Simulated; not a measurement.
# B2SO2: optical response

The task, for B2SO2: find the equilibrium cell, relax to small forces and stress and compute the optical spectrum.

Program: an electronic-structure code. Level of theory: DFT PBEsol, scalar-relativistic, plane waves, PAW. These are calculated values, not measurements.

## 1. Starting point

It takes space group P-3m1 (No. 164, trigonal). Conventional cell: a = 2.749 Å, b = 2.749 Å, c = 4.783 Å, α = 90.00°, β = 90.00°, γ = 120.00°. Around B (site symmetry 3m) lie 4 O at 1.64 to 1.66 Å. Around S (site symmetry -3m) lie 6 B at 2.09 Å and 6 O at 2.38 Å. Around O (site symmetry 3m) lie 4 B at 1.64 to 1.66 Å.

Structure file:

```cif
data_structure
_symmetry_space_group_name_H-M 'P-3m1'
_symmetry_Int_Tables_number 164
_cell_length_a 2.7491
_cell_length_b 2.7491
_cell_length_c 4.7835
_cell_angle_alpha 90.000
_cell_angle_beta 90.000
_cell_angle_gamma 120.000
_cell_volume 31.31
loop_
_atom_site_label
_atom_site_type_symbol
_atom_site_symmetry_multiplicity
_atom_site_Wyckoff_symbol
_atom_site_fract_x
_atom_site_fract_y
_atom_site_fract_z
_atom_site_occupancy
B1 B 2 d 0.66667 0.33333 0.71722 1
S1 S 1 a 0.00000 0.00000 0.00000 1
O1 O 2 d 0.33333 0.66667 0.62952 1
```

This is a trial structure built by rule; it need not be a known or stable form of this composition.

## 2. Quick check of gap, pressure and forces

input.yaml

```yaml
crystal:
  lattice:
    - [2.7491490331, 0.0, 0.0]
    - [-1.3745745165, 2.3808329014, 0.0]
    - [0.0, 0.0, 4.7834547243]
  atoms:
    - { symbol: B, position: [0.6666666667, 0.3333333333, 0.71722436] }
    - { symbol: B, position: [0.3333333333, 0.6666666667, 0.28277564] }
    - { symbol: S, position: [0.0, 0.0, 0.0] }
    - { symbol: O, position: [0.3333333333, 0.6666666667, 0.62951527] }
    - { symbol: O, position: [0.6666666667, 0.3333333333, 0.37048473] }
basis:
  ecutwfc: 420
kpoints:
  mp_grid: { grid: [9, 9, 4] }
hamiltonian:
  xc: pbesol
scf:
  occupations: { method: gaussian, width: 0.1 }
output:
  forces: true
  stress: true
  eigenvalues: true
```

Output, cut to the lines that bear on the results:

```text
[...]
SCF converged after 6 iterations
Free energy (F): -2304.916512 eV
[...]
E sigma→0 (E₀):  -2304.913305 eV
Entropy (-TS):   -0.006416 eV (-1.283 meV/atom)
Fermi energy:    15.817912 eV
[...]
--- Forces (eV/Å), atoms counted from 1 ---
  atom   1  B     -0.00000000    -0.00000000    -0.31078690
  atom   2  B      0.00000000     0.00000000     0.31078690
  atom   3  S     -0.00000000     0.00000000     0.00000000
  atom   4  O     -0.00000000     0.00000000     0.86937487
  atom   5  O     -0.00000000    -0.00000000    -0.86937487
[...]
--- Stress (GPa, compression-positive) ---
       66.869098      -0.000000      -0.000000
       -0.000000      66.869098      -0.000000
       -0.000000      -0.000000     132.169398
  P = ⅓ Tr σ = 88.6359 GPa (886.359 kbar)
--- Band table (eV; the first three rows and the last of 43) ---
  k-point 0: bands = ["-10.3919", "-5.2583", "-2.3176", "6.9914", "7.9448", "7.9448", "9.3989", "10.8831", "10.8831", "13.3277", "15.7344", "15.7344", "20.1319", "20.1897", "20.1897", "21.2201", "22.0376"]
[...]
```

It took 0.83 s on 1 thread of an x86-64 CPU, shared host; peak memory 0.35 GiB.

The probe gives pressure 88.6 GPa, largest force 0.87 eV/Å, gap on this mesh none (metal). With stress or forces this large, a rough relaxation on a coarse mesh goes ahead of the careful one.

## 3. Coarse relaxation

input.yaml, as its differences from that of step 2:

```diff
@@ -23 +23,6 @@
   eigenvalues: true
+relax:
+  adjacent_minimum: "off"
+  f_tol: 0.05
+  max_steps: 80
+  cell: { stress_tol: 0.5 }
```

Output:

```text
Warning: RAYON_NUM_THREADS=1 ignored (pool sized by the plan → 1); use --threads N
Engine: dft, x86_64-unknown-linux-gnu
Pseudopotentials: kind: paw
Pseudopotential: B, paw, valence charge 3, recommended cutoff 420 eV (normal), B.paw
Pseudopotential: S, paw, valence charge 6, recommended cutoff 420 eV (normal), S.paw
Pseudopotential: O, paw, valence charge 6, recommended cutoff 420 eV (normal), O.paw
Functional definition: PBEsol
  exchange = pbesol_x
  correlation = pbesol_c
Crystal: 5 atoms, lattice volume = 31.309 Å³
Basis set: ecut = 420 eV, 597 PW (Γ), exchange–correlation on 40×40×64 points (8 copies of the dense FFT grid, shifted against one another)
Bands: 17, of which v1, the nominal top of the filled ones, is band 12 counted from 1 (11 counted from 0)
Symmetry: 12 space group operations
Space group: P-3m1 (ITA 164), of the structure as read, at distance tolerance 3.2e-5 Å
k-points: 43 of 324
Non-local potential: B, projectors of the file, l = 0: 2, l = 1: 2, l = 2: 1
Non-local potential: S, projectors of the file, l = 0: 2, l = 1: 2, l = 2: 2
Non-local potential: O, projectors of the file, l = 0: 2, l = 1: 2, l = 2: 1
PAW form: soft (Blöchl's): semilocal exchange-correlation on the pseudo side does not see the compensation charge
PAW frozen core: B, regenerated for the run's functional, and the local potential with it (the file was generated under x = pbe(κ = 0.804, μ = 0.2195149727645171), c = pbe(β = 0.06672455060314922))
PAW frozen core: S, regenerated for the run's functional, and the local potential with it (the file was generated under x = pbe(κ = 0.804, μ = 0.2195149727645171), c = pbe(β = 0.06672455060314922))
PAW frozen core: O, regenerated for the run's functional, and the local potential with it (the file was generated under x = pbe(κ = 0.804, μ = 0.2195149727645171), c = pbe(β = 0.06672455060314922))
PAW one-centre angular grid: B, 110 points (default); XC on 64 Gauss nodes
PAW one-centre angular grid: S, 110 points (default); XC on 64 Gauss nodes
PAW one-centre angular grid: O, 110 points (default); XC on 64 Gauss nodes
Initial density: superposition of atomic densities (neutral atoms: chi_scale 0, normalization atom), corrected by the library's trained network
Initial wavefunctions: pseudopotential atomic-orbital guess
Functional: x = pbesol(κ = 0.804, μ = 0.12345679012345678), c = pbesol(β = 0.046)
SCF iter   1: F=—  HF=-2304.949448 eV  |F-HF|=—  |Δ(HF+E_count)|=         —  Δρ=1.90e-2  dr2=9.33e-2  ethr=1.77e-3  ⟨swp⟩=5.1  Hψ=3912  notcnv=0
preconditioner: auto → none  [metal: Δε(μ)=0.022 eV  Ē_g=15.808 eV  σ=0.100 eV  W_gap=0.12  n_scr=2 (ndim 8)  ℏωp=32.5 eV  f_vac=0.000  D(μ)=1.22/eV (n_scr^D=10)  sad-step TF]
SCF iter   2: F=—  HF=-2304.926730 eV  |F-HF|=—  |Δ(HF+E_count)|=   2.27e-2  Δρ=1.04e-2  dr2=3.12e-2  ethr=3.89e-4  ⟨swp⟩=1.0  Hψ=1075  notcnv=0
SCF iter   3: F=—  HF=-2304.916539 eV  |F-HF|=—  |Δ(HF+E_count)|=   1.02e-2  Δρ=9.85e-4  dr2=2.12e-4  ethr=1.30e-4  ⟨swp⟩=2.8  Hψ=1203  notcnv=0
SCF iter   4: F=—  HF=-2304.916526 eV  |F-HF|=—  |Δ(HF+E_count)|=   1.28e-5  Δρ=1.98e-4  dr2=1.10e-5  ethr=8.84e-7  ⟨swp⟩=2.0  Hψ=1135  notcnv=0
SCF iter   5: F=—  HF=-2304.916512 eV  |F-HF|=—  |Δ(HF+E_count)|=   1.38e-5  Δρ=3.30e-5  dr2=3.37e-7  ethr=4.58e-8  ⟨swp⟩=2.0  Hψ=1123  notcnv=0  defer=1
SCF iter   6: F=-2304.916512 eV  HF=-2304.916512 eV  |F-HF|=4.29e-9  |Δ(HF+E_count)|=   2.69e-8  Δρ=6.85e-6  dr2=5.03e-9  ethr=4.17e-10  ⟨swp⟩=7.9  Hψ=3670  notcnv=0
SCF 1 converged in 6 iterations: F = -2304.916512 eV  dr2 = 5.03e-9
relax step   1: F+E_penalty+E_count = -2304.91651246 eV  Δ(F+E_penalty+E_count) = +0.000e0 eV  max|allowed force component| = 8.694e-1 eV/Å  Δτ_max = 0.0000 Å  P = +88.636 GPa  Ω = 31.309 Å³  (6 SCF iters, dr2 threshold 1.00e-7 eV, accepted)
[... from here on, the SCF cycles and remarks between the steps are left out ...]
relax step   2: F+E_penalty+E_count = -2306.27742518 eV  Δ(F+E_penalty+E_count) = -1.361e0 eV  max|allowed force component| = 9.394e-1 eV/Å  Δτ_max = 0.0181 Å  P = +46.762 GPa  Ω = 34.031 Å³  energy of the carried Pulay correction = -1.527e-2 eV  (6 SCF iters, dr2 threshold 5.00e-7 eV, accepted)
relax step   3: F+E_penalty+E_count = -2306.98252143 eV  Δ(F+E_penalty+E_count) = -7.051e-1 eV  max|allowed force component| = 5.545e-1 eV/Å  Δτ_max = 0.0154 Å  P = +18.982 GPa  Ω = 36.422 Å³  energy of the carried Pulay correction = -2.768e-2 eV  (6 SCF iters, dr2 threshold 5.00e-7 eV, accepted)
relax step   4: F+E_penalty+E_count = -2307.37059318 eV  Δ(F+E_penalty+E_count) = -3.881e-1 eV  max|allowed force component| = 1.293e0 eV/Å  Δτ_max = 0.0188 Å  P = +5.838 GPa  Ω = 37.524 Å³  energy of the carried Pulay correction = -3.310e-2 eV  (6 SCF iters, dr2 threshold 5.00e-7 eV, accepted)
relax step   5: F+E_penalty+E_count = -2307.87892409 eV  Δ(F+E_penalty+E_count) = -5.083e-1 eV  max|allowed force component| = 1.099e0 eV/Å  Δτ_max = 0.0420 Å  P = -2.904 GPa  Ω = 38.069 Å³  energy of the carried Pulay correction = -3.573e-2 eV  (6 SCF iters, dr2 threshold 5.00e-7 eV, accepted)
relax step   6: F+E_penalty+E_count = -2308.44881696 eV  Δ(F+E_penalty+E_count) = -5.699e-1 eV  max|allowed force component| = 9.698e-1 eV/Å  Δτ_max = 0.0570 Å  P = -7.001 GPa  Ω = 38.052 Å³  energy of the carried Pulay correction = -3.565e-2 eV  (6 SCF iters, dr2 threshold 5.00e-7 eV, accepted)
relax step   7: F+E_penalty+E_count = -2308.89184578 eV  Δ(F+E_penalty+E_count) = -4.430e-1 eV  max|allowed force component| = 3.427e-1 eV/Å  Δτ_max = 0.0775 Å  P = -1.328 GPa  Ω = 37.097 Å³  energy of the carried Pulay correction = -3.102e-2 eV  (6 SCF iters, dr2 threshold 5.00e-7 eV, accepted)
relax step   8: F+E_penalty+E_count = -2308.90142570 eV  Δ(F+E_penalty+E_count) = -9.580e-3 eV  max|allowed force component| = 5.635e-1 eV/Å  Δτ_max = 0.0301 Å  P = +0.373 GPa  Ω = 37.059 Å³  energy of the carried Pulay correction = -3.083e-2 eV  (6 SCF iters, dr2 threshold 5.00e-7 eV, accepted)
relax step   9: F+E_penalty+E_count = -2308.91400207 eV  Δ(F+E_penalty+E_count) = -1.258e-2 eV  max|allowed force component| = 8.108e-2 eV/Å  Δτ_max = 0.0146 Å  P = -0.220 GPa  Ω = 36.961 Å³  energy of the carried Pulay correction = -3.035e-2 eV  (6 SCF iters, dr2 threshold 5.00e-7 eV, accepted)
relax step  10: F+E_penalty+E_count = -2308.91470513 eV  Δ(F+E_penalty+E_count) = -7.031e-4 eV  max|allowed force component| = 1.576e-3 eV/Å  Δτ_max = 0.0022 Å  P = +0.024 GPa  Ω = 36.960 Å³  energy of the carried Pulay correction = -3.035e-2 eV  (6 SCF iters, dr2 threshold 5.00e-7 eV, accepted)
relax step  11: F+E_penalty+E_count = -2309.56866959 eV  Δ(F+E_penalty+E_count) = -6.540e-1 eV  max|allowed force component| = 1.330e-1 eV/Å  Δτ_max = 0.0000 Å  P = +13.659 GPa  Ω = 36.960 Å³  stress off target by 3.45e1 GPa  SCF on the basis re-selected at this cell (its energy is not comparable with the rows above)  (6 SCF iters)
relax step  12: F+E_penalty+E_count = -2309.80705231 eV  Δ(F+E_penalty+E_count) = -2.384e-1 eV  max|allowed force component| = 1.300e-1 eV/Å  Δτ_max = 0.0230 Å  P = +7.954 GPa  Ω = 38.077 Å³  energy of the carried Pulay correction = -7.241e-3 eV  (6 SCF iters, dr2 threshold 5.00e-7 eV, accepted)
relax step  13: F+E_penalty+E_count = -2309.95965222 eV  Δ(F+E_penalty+E_count) = -1.526e-1 eV  max|allowed force component| = 8.183e-2 eV/Å  Δτ_max = 0.0168 Å  P = +3.351 GPa  Ω = 39.055 Å³  energy of the carried Pulay correction = -1.496e-2 eV  (6 SCF iters, dr2 threshold 5.00e-7 eV, accepted)
relax step  14: F+E_penalty+E_count = -2310.08055960 eV  Δ(F+E_penalty+E_count) = -1.209e-1 eV  max|allowed force component| = 5.531e-1 eV/Å  Δτ_max = 0.0122 Å  P = +3.162 GPa  Ω = 39.278 Å³  energy of the carried Pulay correction = -1.751e-2 eV  (6 SCF iters, dr2 threshold 5.00e-7 eV, accepted)
relax step  15: F+E_penalty+E_count = -2310.19843045 eV  Δ(F+E_penalty+E_count) = -1.179e-1 eV  max|allowed force component| = 1.106e-1 eV/Å  Δτ_max = 0.0424 Å  P = +0.601 GPa  Ω = 39.617 Å³  energy of the carried Pulay correction = -2.112e-2 eV  (6 SCF iters, dr2 threshold 5.00e-7 eV, accepted)
relax step  16: F+E_penalty+E_count = -2310.15334893 eV  Δ(F+E_penalty+E_count) = +4.508e-2 eV  max|allowed force component| = 4.176e-1 eV/Å  Δτ_max = 0.0098 Å  P = +4.303 GPa  Ω = 39.415 Å³  energy of the carried Pulay correction = -2.019e-2 eV  (6 SCF iters, dr2 threshold 5.00e-7 eV, rejected (line search))
relax step  17: F+E_penalty+E_count = -2310.20400772 eV  Δ(F+E_penalty+E_count) = -5.577e-3 eV  max|allowed force component| = 2.126e-1 eV/Å  Δτ_max = 0.0145 Å  P = -0.018 GPa  Ω = 39.758 Å³  energy of the carried Pulay correction = -2.260e-2 eV  (6 SCF iters, accepted)
relax step  18: F+E_penalty+E_count = -2310.20421816 eV  Δ(F+E_penalty+E_count) = -2.104e-4 eV  max|allowed force component| = 5.971e-2 eV/Å  Δτ_max = 0.0213 Å  P = -0.970 GPa  Ω = 40.127 Å³  energy of the carried Pulay correction = -2.618e-2 eV  (6 SCF iters, dr2 threshold 5.00e-7 eV, accepted)
relax step  19: F+E_penalty+E_count = -2310.20704888 eV  Δ(F+E_penalty+E_count) = -2.831e-3 eV  max|allowed force component| = 1.449e-2 eV/Å  Δτ_max = 0.0040 Å  P = +0.073 GPa  Ω = 39.915 Å³  energy of the carried Pulay correction = -2.413e-2 eV  (6 SCF iters, dr2 threshold 5.00e-7 eV, accepted)
relax step  20: F+E_penalty+E_count = -2310.32836675 eV  Δ(F+E_penalty+E_count) = -1.213e-1 eV  max|allowed force component| = 1.792e-2 eV/Å  Δτ_max = 0.0000 Å  P = +2.510 GPa  Ω = 39.915 Å³  stress off target by 7.24e0 GPa  SCF on the basis re-selected at this cell (its energy is not comparable with the rows above)  (6 SCF iters)
relax step  21: F+E_penalty+E_count = -2310.35738689 eV  Δ(F+E_penalty+E_count) = -2.902e-2 eV  max|allowed force component| = 1.157e-1 eV/Å  Δτ_max = 0.0377 Å  P = +1.576 GPa  Ω = 41.078 Å³  energy of the carried Pulay correction = -7.044e-3 eV  (6 SCF iters, dr2 threshold 5.00e-7 eV, accepted)
relax step  22: F+E_penalty+E_count = -2310.36060062 eV  Δ(F+E_penalty+E_count) = -3.214e-3 eV  max|allowed force component| = 5.348e-2 eV/Å  Δτ_max = 0.0249 Å  P = +0.716 GPa  Ω = 41.857 Å³  energy of the carried Pulay correction = -1.244e-2 eV  (6 SCF iters, dr2 threshold 5.00e-7 eV, accepted)
relax step  23: F+E_penalty+E_count = -2310.35897631 eV  Δ(F+E_penalty+E_count) = +1.624e-3 eV  max|allowed force component| = 1.841e-2 eV/Å  Δτ_max = 0.0099 Å  P = +0.083 GPa  Ω = 42.241 Å³  energy of the carried Pulay correction = -1.535e-2 eV  (5 SCF iters, dr2 threshold 5.00e-7 eV, accepted)
relax step  24: F+E_penalty+E_count = -2310.38125002 eV  Δ(F+E_penalty+E_count) = -2.227e-2 eV  max|allowed force component| = 1.939e-2 eV/Å  Δτ_max = 0.0000 Å  P = +0.401 GPa  Ω = 42.241 Å³  stress off target by 1.09e0 GPa  SCF on the basis re-selected at this cell (its energy is not comparable with the rows above)  (5 SCF iters)
relax step  25: F+E_penalty+E_count = -2310.38121025 eV  Δ(F+E_penalty+E_count) = +3.977e-5 eV  max|allowed force component| = 4.149e-3 eV/Å  Δτ_max = 0.0211 Å  P = +0.157 GPa  Ω = 42.885 Å³  energy of the carried Pulay correction = -3.360e-3 eV  (5 SCF iters, dr2 threshold 5.00e-7 eV, accepted)
relax step  26: F+E_penalty+E_count = -2310.37963802 eV  Δ(F+E_penalty+E_count) = +1.572e-3 eV  max|allowed force component| = 4.441e-3 eV/Å  Δτ_max = 0.0128 Å  P = +0.014 GPa  Ω = 43.279 Å³  energy of the carried Pulay correction = -5.587e-3 eV  (6 SCF iters, accepted)
relax step  27: F+E_penalty+E_count = -2310.38600887 eV  Δ(F+E_penalty+E_count) = -6.371e-3 eV  max|allowed force component| = 4.535e-3 eV/Å  Δτ_max = 0.0000 Å  P = +0.095 GPa  Ω = 43.279 Å³  stress off target by 3.84e-1 GPa  SCF on the basis re-selected at this cell (its energy is not comparable with the rows above)  (5 SCF iters)
basis re-selected at this cell: Δ(F+E_penalty+E_count) = -6.371e-3 eV, ΔP = +0.081 GPa vs the last step (what re-selecting the basis moved, of the pressure what is left beyond the Pulay correction that the steps carried, after the strain that the cell walked since its last selection, with what the two solves' SCF thresholds leave and, on support functions, any second-order correction that the steps lacked; it is no measure of the basis error at this ecutwfc). This SCF's stress stands 3.84e-1 GPa from its target on what of the cell is left free (relax.cell.stress_tol is 5.00e-1 GPa) and its largest allowed force component is 4.54e-3 eV/Å (relax.f_tol is 5.00e-2 eV/Å): within both
SCF converged after 5 iterations
Free energy (F): -2310.386009 eV
Harris-Foulkes:  -2310.386009 eV  (|F-HF|=3.12e-10)
Internal energy: -2310.377551 eV  (E = F + TS)
E sigma→0 (E₀):  -2310.381780 eV
Entropy (-TS):   -0.008458 eV (-1.692 meV/atom)
Fermi energy:    11.664107 eV
--- Per-component energies (eV) ---
  E_band       = 4.853399
  E_kinetic    = 557.552668
  E_local      = -929.098208  (includes V_loc(G=0)·N_el)
  E_nonlocal   = 147.799206
  E_hartree    = 331.197290
  E_xc         = -306.378478
  E_vxc        = -351.549344  (∫ρ·V_xc dr)
  E_paw        = -1040.005840  (= ΣΔE_a)
  E_vpaw       = -82.250339  (= ΣTr[D̂ρ^β])
  E_aug_tail   = 0.004928  (compensation charges beyond the density's cutoff)
  E_ewald      = -1071.611064
  E_core_change = 0.161947  (= ΣΔE_core)
  E_smearing   = -0.008458  (= −TS)
  E_closure    = 0.000000  (closes the sum)
  Σ components = -2310.386009   (vs F -2310.386009, Δ=0.00e0)
--- Forces (eV/Å), atoms counted from 1 ---
  atom   1  B      0.00000000    -0.00000000     0.00453506
  atom   2  B      0.00000000     0.00000000    -0.00453506
  atom   3  S      0.00000000    -0.00000000     0.00000000
  atom   4  O      0.00000000     0.00000000    -0.00243000
  atom   5  O     -0.00000000    -0.00000000     0.00243000
  max |Σ_I F_I| component: 5.55e-17 eV/Å
--- Stress (GPa, compression-positive) ---
       -0.049356      -0.000000       0.000000
       -0.000000      -0.049356      -0.000000
        0.000000      -0.000000       0.384128
  P = ⅓ Tr σ = 0.0951 GPa (0.951 kbar)
--- Band table (eV; the first three rows and the last of 43) ---
  k-point 0: bands = ["-14.3337", "-14.2211", "-7.3732", "-0.6438", "1.9802", "4.3242", "4.3242", "4.3351", "4.3351", "6.2150", "11.7099", "15.3940", "15.3940", "15.4415", "15.7874", "17.1873", "17.1873"]
  k-point 1: bands = ["-14.3177", "-14.2381", "-7.3646", "-0.7738", "2.2935", "4.3251", "4.3251", "4.3342", "4.3342", "5.8693", "12.0543", "15.1410", "15.3950", "15.3950", "15.8818", "17.1800", "17.1800"]
  k-point 2: bands = ["-14.2784", "-14.2782", "-7.3559", "-0.8883", "2.6350", "4.3264", "4.3264", "4.3340", "4.3340", "5.4938", "12.4303", "14.8421", "15.3960", "15.3960", "15.9282", "17.1728", "17.1728"]
  k-point 42: bands = ["-11.6170", "-11.6170", "-1.8671", "-1.2382", "-1.1834", "-1.1834", "0.8591", "3.1831", "3.1831", "4.7759", "4.7759", "8.3920", "11.5510", "11.5510", "16.8331", "19.0336", "19.0336"]
--- Relaxed structure (23 steps of the walk, 22 accepted, 4 SCFs on fresh bases) ---
  F+E_penalty+E_count = -2310.38600887 eV   max|allowed force component| = 4.535e-3 eV/Å   (the final SCF, on the basis selected at the relaxed cell)
  cell:  # Å, volume = 43.2786 Å³
    - [2.505129235487876, -2.6305196414162405e-11, -5.859703833749079e-17]
    - [-1.252564617721157, 2.1695055577087423, 2.9298519169278275e-17]
    - [-1.0195746992754734e-16, 2.141225278956965e-27, 7.963097180109688]
  atoms:
    - { symbol: B, position: [0.6666666666666666, 0.3333333333333333, 0.7644439259684345] }
    - { symbol: B, position: [0.3333333333333333, 0.6666666666666666, 0.23555607403156548] }
    - { symbol: S, position: [-6.126413699327925e-35, 1.1864323825729342e-34, 3.6265075681899804e-20] }
    - { symbol: O, position: [0.3333333333333333, 0.6666666666666666, 0.6949995638506593] }
    - { symbol: O, position: [0.6666666666666666, 0.3333333333333333, 0.30500043614934086] }
```

Run time: 27 s. Hardware: 1 thread of an x86-64 CPU, shared host; peak memory 0.39 GiB.

Relaxation path:

```
step  E - E(step 1) (eV/cell)  largest force component (eV/Å)  pressure (GPa)  volume (Å³)
   1                   0.0000                          0.8694           88.64        31.31
   2                  -1.3609                          0.9394           46.76        34.03
   3                  -2.0660                          0.5545           18.98        36.42
   4                  -2.4541                          1.2932            5.84        37.52
   5                  -2.9624                          1.0994           -2.90        38.07
   6                  -3.5323                          0.9698           -7.00        38.05
   7                  -3.9753                          0.3427           -1.33        37.10
   8                  -3.9849                          0.5635            0.37        37.06
   9                  -3.9975                          0.0811           -0.22        36.96
  10                  -3.9982                          0.0016            0.02        36.96
  11                  -4.6522                          0.1330           13.66        36.96
  12                  -4.8905                          0.1300            7.95        38.08
  13                  -5.0431                          0.0818            3.35        39.05
  14                  -5.1640                          0.5531            3.16        39.28
  15                  -5.2819                          0.1106            0.60        39.62
  16                  -5.2368                          0.4176            4.30        39.42
  17                  -5.2875                          0.2126           -0.02        39.76
  18                  -5.2877                          0.0597           -0.97        40.13
  19                  -5.2905                          0.0145            0.07        39.91
  20                  -5.4119                          0.0179            2.51        39.91
  21                  -5.4409                          0.1157            1.58        41.08
  22                  -5.4441                          0.0535            0.72        41.86
  23                  -5.4425                          0.0184            0.08        42.24
  24                  -5.4647                          0.0194            0.40        42.24
  25                  -5.4647                          0.0041            0.16        42.88
  26                  -5.4631                          0.0044            0.01        43.28
  27                  -5.4695                          0.0045            0.10        43.28
```

Step 1 is the start. Steps 11, 20, 24, 27 each repeat the geometry before them on a plane-wave basis chosen anew, so the energy can jump there without any move. The walk judges its steps with a correction for the finite basis (Pulay term) that this column leaves out, so accepted steps can climb here and lower ones be refused.

|  | before | after | change |
| --- | --- | --- | --- |
| a (Å) | 2.749 | 2.505 | -8.9 % |
| b (Å) | 2.749 | 2.505 | -8.9 % |
| c (Å) | 4.783 | 7.963 | +66.5 % |
| volume (Å³/atom) | 6.26 | 8.66 | +38.2 % |
| shortest distance (Å) | 1.642 | 1.548 | -5.7 % |
| space group (0.01 Å) | P-3m1 | P-3m1 | same |

Forces and stress were held to the start's 12 operations: a distortion of lower symmetry was not tested.

(Part 1 of 4 ends here.)
